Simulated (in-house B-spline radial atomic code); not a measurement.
# Th⁷⁷⁺: excited configurations in jj coupling

Wanted: excitation energies of Th⁷⁷⁺ as differences of total energies (ΔSCF).

The numbers are computed with in-house B-spline radial atomic code version 1 (Dirac-Hartree-Fock, average of configuration, Fermi nucleus, basis-set limit), except any that are marked as measured or tabulated.

## Step 1: The system

* element: thorium (Z = 90)
* charge: +77
* electrons: 13
* configuration: 1s2 2s2 2p6 3s2 3p-1
* Hamiltonian: Dirac-Coulomb
* nucleus: Fermi, rms radius 5.785 fm

In configurations, a minus sign after the shell means j = l − 1/2 and a plus sign j = l + 1/2; the count of electrons follows.

Settings of the run:

```ini
Z = 90
electrons = 13.0
configuration = 1s2 2s2 2p6 3s2 3p-1
hamiltonian = dirac
method = hf
spin_polarised = False
nucleus = fermi
rms_radius = 5.7848
mass_number = 232
atomic_mass = 232.038053606
speed_of_light = 137.035999084
```

From the earlier run of the reference: total energy -18503.980098 hartree. Levels, eight at most:

| orbital | occupation | energy (eV) | <r> (bohr) |
| --- | --- | --- | --- |
| 1s1/2 | 2 | -117849.9 | 0.01409 |
| 2s1/2 | 2 | -27669.0 | 0.05770 |
| 2p1/2 | 2 | -26980.5 | 0.04689 |
| 2p3/2 | 4 | -23439.8 | 0.05645 |
| 3s1/2 | 2 | -11204.2 | 0.1413 |
| 3p1/2 | 1 | -10995.2 | 0.1316 |

## Step 2: 1s2 2s2 2p6 3s2 6f-1

Changes to the settings of step 1:

```diff
@@ -2,3 +2,3 @@
 electrons = 13.0
-configuration = 1s2 2s2 2p6 3s2 3p-1
+configuration = 1s2 2s2 2p6 3s2 6f-1
 hamiltonian = dirac
```

The program writes no log. Results of the run, from its result record (rounded, main fields):

```text
{
  "status": "converged",
  "iterations": 7,
  "energy [hartree]": {"total": -18185.7456836, "kinetic": 23196.7146434, "nuclear": -42459.0124906, "coulomb": 1263.88857732, "exact_exchange": -187.336413701},
  "breit [hartree]": {"gaunt": 28.5546, "retardation": -2.43996, "frequency_dependence": -0.6995296},
  "qed [hartree]": {"self_energy": 30.16669, "uehling": -7.377155, "wichmann_kroll": 0.3822698},
  "recoil [hartree]": 0.0314847,
  "total_with_corrections [hartree]": -18137.1272759,
  "orbitals [hartree, bohr; first row names the columns]": [
    ["name", "occ", "eps", "<r>"],
    ["1s1/2", 2.0, -4339.3474, 0.014091],
    ["2s1/2", 2.0, -1023.2025, 0.057638],
    ["2p1/2", 2.0, -997.87854, 0.046852],
    ["2p3/2", 4.0, -867.85942, 0.05638],
    ["3s1/2", 2.0, -415.5441, 0.14089],
    ["6f5/2", 1.0, -85.810887, 0.60331]
  ],
  "sum_r [bohr^k]": {"-1": 471.89, "1": 1.347772, "2": 0.4883438},
  "energy_minus_base [hartree]": 318.234415,
  "energy_minus_base_with_corrections [hartree]": 317.398444
}
```

Run time: 0.3 s. Hardware: 1 thread, shared host.

energy_minus_base is the energy less that of the reference run.

## Step 3: Run with 1s2 2s2 2p6 3s2 6p+1

Changes to the settings of step 2:

```diff
@@ -2,3 +2,3 @@
 electrons = 13.0
-configuration = 1s2 2s2 2p6 3s2 6f-1
+configuration = 1s2 2s2 2p6 3s2 6p+1
 hamiltonian = dirac
```

Main fields:

```text
{
  "status": "converged",
  "iterations": 7,
  "energy [hartree]": {"total": -18188.4873745, "kinetic": 23201.53824, "nuclear": -42465.5850089, "coulomb": 1263.01333203, "exact_exchange": -187.453937603},
  "breit [hartree]": {"gaunt": 28.61157, "retardation": -2.452972, "frequency_dependence": -0.7056687},
  "qed [hartree]": {"self_energy": 30.1764, "uehling": -7.377083, "wichmann_kroll": 0.382273},
  "recoil [hartree]": 0.03142321,
  "total_with_corrections [hartree]": -18139.8214335,
  "orbitals [hartree, bohr; first row names the columns]": [
    ["name", "occ", "eps", "<r>"],
    ["1s1/2", 2.0, -4339.3088, 0.014091],
    ["2s1/2", 2.0, -1023.3036, 0.057641],
    ["2p1/2", 2.0, -997.94198, 0.046855],
    ["2p3/2", 4.0, -867.96657, 0.056383],
    ["3s1/2", 2.0, -415.70016, 0.14089],
    ["6p3/2", 1.0, -88.552617, 0.64671]
  ],
  "sum_r [bohr^k]": {"-1": 471.963, "1": 1.39119, "2": 0.5449032},
  "energy_minus_base [hartree]": 315.492724,
  "energy_minus_base_with_corrections [hartree]": 314.704286
}
```

It took 0.23 s on 1 thread, shared host.

## Step 4: Configuration 1s2 2s2 2p-1 2p+4 3s2 3p+1 4f+1

Changes to the settings of step 3:

```diff
@@ -2,3 +2,3 @@
 electrons = 13.0
-configuration = 1s2 2s2 2p6 3s2 6p+1
+configuration = 1s2 2s2 2p-1 2p+4 3s2 3p+1 4f+1
 hamiltonian = dirac
```

Main fields:

```text
{
  "status": "converged",
  "iterations": 7,
  "energy [hartree]": {"total": -17669.789496, "kinetic": 22317.3451613, "nuclear": -40996.9227451, "coulomb": 1173.95984158, "exact_exchange": -164.171753749},
  "breit [hartree]": {"gaunt": 25.65773, "retardation": -2.254375, "frequency_dependence": -0.7662446},
  "qed [hartree]": {"self_energy": 30.06812, "uehling": -7.320687, "wichmann_kroll": 0.3786327},
  "recoil [hartree]": 0.03227783,
  "total_with_corrections [hartree]": -17623.9940416,
  "orbitals [hartree, bohr; first row names the columns]": [
    ["name", "occ", "eps", "<r>"],
    ["1s1/2", 2.0, -4353.1586, 0.014081],
    ["2s1/2", 2.0, -1027.9164, 0.05744],
    ["2p1/2", 1.0, -1005.9572, 0.046597],
    ["2p3/2", 4.0, -873.75328, 0.056082],
    ["3s1/2", 2.0, -415.8312, 0.14034],
    ["3p3/2", 1.0, -372.68754, 0.14455],
    ["4f7/2", 1.0, -192.53106, 0.22583]
  ],
  "sum_r [bohr^k]": {"-1": 455.6439, "1": 1.065029, "2": 0.1527603},
  "energy_minus_base [hartree]": 834.190602,
  "energy_minus_base_with_corrections [hartree]": 830.531678
}
```

Run time: 0.32 s. Hardware: 1 thread, shared host.

## Step 5: 1s2 2s2 2p6 3s2 6d+1

Changes to the settings of step 4:

```diff
@@ -2,3 +2,3 @@
 electrons = 13.0
-configuration = 1s2 2s2 2p-1 2p+4 3s2 3p+1 4f+1
+configuration = 1s2 2s2 2p6 3s2 6d+1
 hamiltonian = dirac
```

Main fields:

```text
{
  "status": "converged",
  "iterations": 7,
  "energy [hartree]": {"total": -18186.4400511, "kinetic": 23197.3110386, "nuclear": -42459.7698456, "coulomb": 1263.47958347, "exact_exchange": -187.460827586},
  "breit [hartree]": {"gaunt": 28.57214, "retardation": -2.446659, "frequency_dependence": -0.7001315},
  "qed [hartree]": {"self_energy": 30.1691, "uehling": -7.377028, "wichmann_kroll": 0.3822634},
  "recoil [hartree]": 0.03144582,
  "total_with_corrections [hartree]": -18137.8089177,
  "orbitals [hartree, bohr; first row names the columns]": [
    ["name", "occ", "eps", "<r>"],
    ["1s1/2", 2.0, -4339.3375, 0.014091],
    ["2s1/2", 2.0, -1023.2496, 0.05764],
    ["2p1/2", 2.0, -997.89744, 0.046854],
    ["2p3/2", 4.0, -867.91306, 0.056383],
    ["3s1/2", 2.0, -415.64726, 0.14089],
    ["6d5/2", 1.0, -86.505304, 0.63657]
  ],
  "sum_r [bohr^k]": {"-1": 471.8984, "1": 1.381063, "2": 0.5330342},
  "energy_minus_base [hartree]": 317.540047,
  "energy_minus_base_with_corrections [hartree]": 316.716802
}
```

It took 0.29 s on 1 thread, shared host.

## Step 6: Run with 1s2 2s2 2p6 3s2 4d-1

Changes to the settings of step 5:

```diff
@@ -2,3 +2,3 @@
 electrons = 13.0
-configuration = 1s2 2s2 2p6 3s2 6d+1
+configuration = 1s2 2s2 2p6 3s2 4d-1
 hamiltonian = dirac
```

Main fields:

```text
{
  "status": "converged",
  "iterations": 7,
  "energy [hartree]": {"total": -18299.1728841, "kinetic": 23318.7786352, "nuclear": -42726.9291996, "coulomb": 1296.92297245, "exact_exchange": -187.945292153},
  "breit [hartree]": {"gaunt": 28.70432, "retardation": -2.467655, "frequency_dependence": -0.6986769},
  "qed [hartree]": {"self_energy": 30.16304, "uehling": -7.375998, "wichmann_kroll": 0.3822124},
  "recoil [hartree]": 0.03154661,
  "total_with_corrections [hartree]": -18250.4340965,
  "orbitals [hartree, bohr; first row names the columns]": [
    ["name", "occ", "eps", "<r>"],
    ["1s1/2", 2.0, -4336.3526, 0.014091],
    ["2s1/2", 2.0, -1020.4565, 0.057652],
    ["2p1/2", 2.0, -995.12163, 0.046867],
    ["2p3/2", 4.0, -865.07612, 0.056399],
    ["3s1/2", 2.0, -413.3945, 0.14103],
    ["4d3/2", 1.0, -199.24029, 0.25382]
  ],
  "sum_r [bohr^k]": {"-1": 474.8668, "1": 0.9986968, "2": 0.1492646},
  "energy_minus_base [hartree]": 204.807214,
  "energy_minus_base_with_corrections [hartree]": 204.091623
}
```

Run time: 0.26 s. Hardware: 1 thread, shared host.

## Step 7: Configuration 1s2 2s2 2p6 3s2 3p+1

Changes to the settings of step 6:

```diff
@@ -2,3 +2,3 @@
 electrons = 13.0
-configuration = 1s2 2s2 2p6 3s2 4d-1
+configuration = 1s2 2s2 2p6 3s2 3p+1
 hamiltonian = dirac
```

Main fields:

```text
{
  "status": "converged",
  "iterations": 7,
  "energy [hartree]": {"total": -18468.8029264, "kinetic": 23498.7275218, "nuclear": -43110.7942316, "coulomb": 1333.56128568, "exact_exchange": -190.29750222},
  "breit [hartree]": {"gaunt": 29.0993, "retardation": -2.551312, "frequency_dependence": -0.7499232},
  "qed [hartree]": {"self_energy": 30.23711, "uehling": -7.374267, "wichmann_kroll": 0.3821789},
  "recoil [hartree]": 0.03162193,
  "total_with_corrections [hartree]": -18419.7282158,
  "orbitals [hartree, bohr; first row names the columns]": [
    ["name", "occ", "eps", "<r>"],
    ["1s1/2", 2.0, -4332.3492, 0.014092],
    ["2s1/2", 2.0, -1017.527, 0.057682],
    ["2p1/2", 2.0, -991.83053, 0.046896],
    ["2p3/2", 4.0, -862.27696, 0.056431],
    ["3s1/2", 2.0, -412.06804, 0.14127],
    ["3p3/2", 1.0, -368.88181, 0.14572]
  ],
  "sum_r [bohr^k]": {"-1": 479.1319, "1": 0.891331, "2": 0.1000154},
  "energy_minus_base [hartree]": 35.1771721,
  "energy_minus_base_with_corrections [hartree]": 34.797504
}
```

Run time: 0.2 s. Hardware: 1 thread, shared host.

## Step 8: Energies above the reference

| net move | configuration | energy above the reference (eV) | with Breit, QED, recoil (eV) | largest <r> (bohr) |
| --- | --- | --- | --- | --- |
| 3p1/2 → 3p3/2 | 1s2 2s2 2p6 3s2 3p+1 | 957.22 | 946.89 | 0.146 |
| 3p1/2 → 4d3/2 | 1s2 2s2 2p6 3s2 4d-1 | 5573.09 | 5553.62 | 0.254 |
| 3p1/2 → 6p3/2 | 1s2 2s2 2p6 3s2 6p+1 | 8584.99 | 8563.54 | 0.647 |
| 3p1/2 → 6d5/2 | 1s2 2s2 2p6 3s2 6d+1 | 8640.70 | 8618.30 | 0.637 |
| 3p1/2 → 6f5/2 | 1s2 2s2 2p6 3s2 6f-1 | 8659.60 | 8636.85 | 0.603 |
| 2p1/2, 3p1/2 → 3p3/2, 4f7/2 | 1s2 2s2 2p-1 2p+4 3s2 3p+1 4f+1 | 22699.5 | 22599.9 | 0.226 |

**Reading.** At the bottom stands 3p1/2 → 3p3/2 (957.22 eV), at the top 2p1/2, 3p1/2 → 3p3/2, 4f7/2 (22699.5 eV). Koopmans' estimate of the ionisation threshold is 10995.2 eV; 1 configuration exceeds it by over 2 % and could autoionise. These are averages over configurations, without correlation, not spectroscopic levels.
